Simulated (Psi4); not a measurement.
# r2SCAN/def2-QZVPPD (density fitting, core potential, sweep point 7) run of CH3InO (SMILES [H][In]([H])([H])<-[C-]#[O+])

Aim: the vertical ionisation energy of CH3InO at r2SCAN/def2-QZVPPD (density fitting, core potential, sweep point 7), from 2 runs. 

The results are computed with Psi4 1.11.

## (1) The molecule

CH3InO: 6 atoms, total charge 0, spin state singlet. SMILES: `[H][In]([H])([H])<-[C-]#[O+]`. Geometry: a GFN1-xTB relaxation, a rough one for these elements and not checked as a minimum.

Bond lengths: In1–C2 2.441 Å, C2–O3 1.120 Å, In1–H4 1.701 Å, In1–H5 1.700 Å, In1–H6 1.701 Å. Angles: In1–C2–O3 178.1°, C2–In1–H4 93.1°, C2–In1–H5 94.1°, C2–In1–H6 93.2°, H4–In1–H5 119.8°, H4–In1–H6 119.5°, H5–In1–H6 119.7°.

## (2) A single-point energy at r2SCAN/def2-QZVPPD (density fitting, core potential, sweep point 7)

calc.in

```
memory 1600 mb

molecule system {
  0 1
  In    -0.014220    -0.000860    -0.949190
  C      0.011440     0.017450     1.491920
  O      0.045080    -0.004700     2.611200
  H      1.683720     0.000680    -1.058710
  H     -0.869060     1.463800    -1.072380
  H     -0.856960    -1.476380    -1.022840
  symmetry c1
}

set {
  puream true
  scf_type df
  dft_radial_points 99
  dft_spherical_points 590
}

e_tot, wfn = energy("r2scan/def2-QZVPPD", return_wfn=True)
```

Command:

```
$ psi4 calc.in calc.out -n 1
```

calc.out:

```text
[...]
    !!!  WARNING: ECP capability is in beta. Please check occupations closely.  !!!
[...]
  Running in c1 symmetry.
[...]
  Nuclear repulsion =  101.357920285658309
[...]
  Multiplicity = 1
[...]
  Nalpha       = 19
  Nbeta        = 19
[...]
    Number of basis functions: 316
[...]
   @DF-RKS iter   1:  -305.00451038686958   -9.87548e-01   2.46379e-03 ADIIS/DIIS
[...]
   @DF-RKS iter   9:  -305.27736268138142   -1.04523e-07   1.69492e-07 DIIS
[...]
    Orbital Energies [Eh]
    ---------------------
    Doubly Occupied:
       1A    -19.102686     2A    -10.200398     3A     -4.591829
       4A     -3.000362     5A     -2.990675     6A     -2.990650
       7A     -1.173331     8A     -0.700960     9A     -0.691210
      10A     -0.691187    11A     -0.689142    12A     -0.689101
      13A     -0.582101    14A     -0.489443    15A     -0.489414
      16A     -0.457049    17A     -0.351517    18A     -0.261440
      19A     -0.261344
[...]
  @DF-RKS Final Energy:  -305.27736268138142
   => Energetics <=
    Nuclear Repulsion Energy =            101.3579202856583095
    One-Electron Energy =                -692.1848381888524955
    Two-Electron Energy =                 317.2820138841678954
    DFT Exchange-Correlation Energy =     -31.7324586623551852
    Empirical Dispersion Energy =           0.0000000000000000
    VV10 Nonlocal Energy =                  0.0000000000000000
    Total Energy =                       -305.2773626813814190
[...]
 Multipole Moments:
 ------------------------------------------------------------------------------------
     Multipole            Electronic (a.u.)      Nuclear  (a.u.)        Total (a.u.)
 ------------------------------------------------------------------------------------
 L = 1.  Multiply by 2.5417464519 to convert [e a0] to [Debye]
 Dipole X            :         -0.5639556            0.5696358            0.0056803
 Dipole Y            :         -0.0510120            0.0586625            0.0076504
 Dipole Z            :        -37.9696966           38.6363226            0.6666261
 Magnitude           :                                                    0.6666942
[...]
```

It took 2.5 min on 1 thread of Intel Xeon Platinum 8488C (Sapphire Rapids), shared host; peak memory 1.4 GiB.

## (3) The doublet cation, same level

input.in

```
memory 1600 mb

molecule mol {
  1 2
  In    -0.014220    -0.000860    -0.949190
  C      0.011440     0.017450     1.491920
  O      0.045080    -0.004700     2.611200
  H      1.683720     0.000680    -1.058710
  H     -0.869060     1.463800    -1.072380
  H     -0.856960    -1.476380    -1.022840
  units angstrom
  symmetry c1
}

set basis def2-QZVPPD
set reference uks
set puream true
set scf_type df
set dft_radial_points 99
set dft_spherical_points 590
set maxiter 150

energy('r2scan')
```

Command:

```
$ psi4 -n 1 input.in input.out
```

input.out:

```text
[...]
    !!!  WARNING: ECP capability is in beta. Please check occupations closely.  !!!
[...]
  Running in c1 symmetry.
[...]
  Nuclear repulsion =  101.357920285658309
[...]
  Multiplicity = 2
[...]
  Nalpha       = 19
  Nbeta        = 18
[...]
    Number of basis functions: 316
[...]
   @DF-UKS iter   1:  -304.72540737705492   -7.08445e-01   2.18161e-03 ADIIS/DIIS
[...]
   @DF-UKS iter  21:  -304.90660821077870   -1.86638e-08   5.14490e-07 DIIS
[...]
   @S^2 Observed:                7.642493721E-01
[...]
    Orbital Energies [Eh]
    ---------------------
    Alpha Occupied:
       1A    -19.279294     2A    -10.379136     3A     -4.857357
       4A     -3.263085     5A     -3.261080     6A     -3.253756
       7A     -1.343660     8A     -0.969673     9A     -0.959090
      10A     -0.956910    11A     -0.954559    12A     -0.947630
      13A     -0.753013    14A     -0.688095    15A     -0.658426
      16A     -0.657489    17A     -0.594560    18A     -0.549557
      19A     -0.503222
    Alpha Virtual:
      20A     -0.288405    21A     -0.284301    22A     -0.239841
      23A     -0.204909    24A     -0.147146    25A     -0.145169
[...]
  @DF-UKS Final Energy:  -304.90660821077870
   => Energetics <=
    Nuclear Repulsion Energy =            101.3579202856583095
    One-Electron Energy =                -683.4227802999414507
    Two-Electron Energy =                 308.6106962167646657
    DFT Exchange-Correlation Energy =     -31.4524444132602490
    Empirical Dispersion Energy =           0.0000000000000000
    VV10 Nonlocal Energy =                  0.0000000000000000
    Total Energy =                       -304.9066082107786997
[...]
 Multipole Moments:
 ------------------------------------------------------------------------------------
     Multipole            Electronic (a.u.)      Nuclear  (a.u.)        Total (a.u.)
 ------------------------------------------------------------------------------------
 L = 1.  Multiply by 2.5417464519 to convert [e a0] to [Debye]
 Dipole X            :         -0.8067996            0.5696358           -0.2371638
 Dipole Y            :         -0.4825870            0.0586625           -0.4239245
 Dipole Z            :        -38.5738013           38.6363226            0.0625213
 Magnitude           :                                                    0.4897627
[...]
```

It took 7.7 min on 1 thread of Intel Xeon Platinum 8488C (Sapphire Rapids), shared host; peak memory 1.4 GiB.

## (4) Outcome

At r2SCAN/def2-QZVPPD (density fitting, core potential, sweep point 7):

| quantity | value |
| --- | --- |
| singlet CH3InO: total energy | -305.27736 Eh |
| singlet CH3InO: dipole moment | 1.69 D |
| singlet CH3InO: HOMO energy | -7.11 eV |
| singlet CH3InO: LUMO energy | -2.85 eV |
| singlet CH3InO: HOMO–LUMO gap | 4.26 eV |
| doublet cation: total energy | -304.90661 Eh |
| doublet cation: HOMO energy (highest over α and β) | -13.13 eV |
| doublet cation: LUMO energy (lowest over α and β) | -12.93 eV |
| doublet cation: ⟨S²⟩ | 0.764 |
| vertical ionisation energy (to the doublet cation) | 10.089 eV |

What this shows: The vertical ionisation energy comes to 10.09 eV (233 kcal/mol). The negative HOMO energy of the first species, 7.11 eV, lies 2.98 eV below that difference.
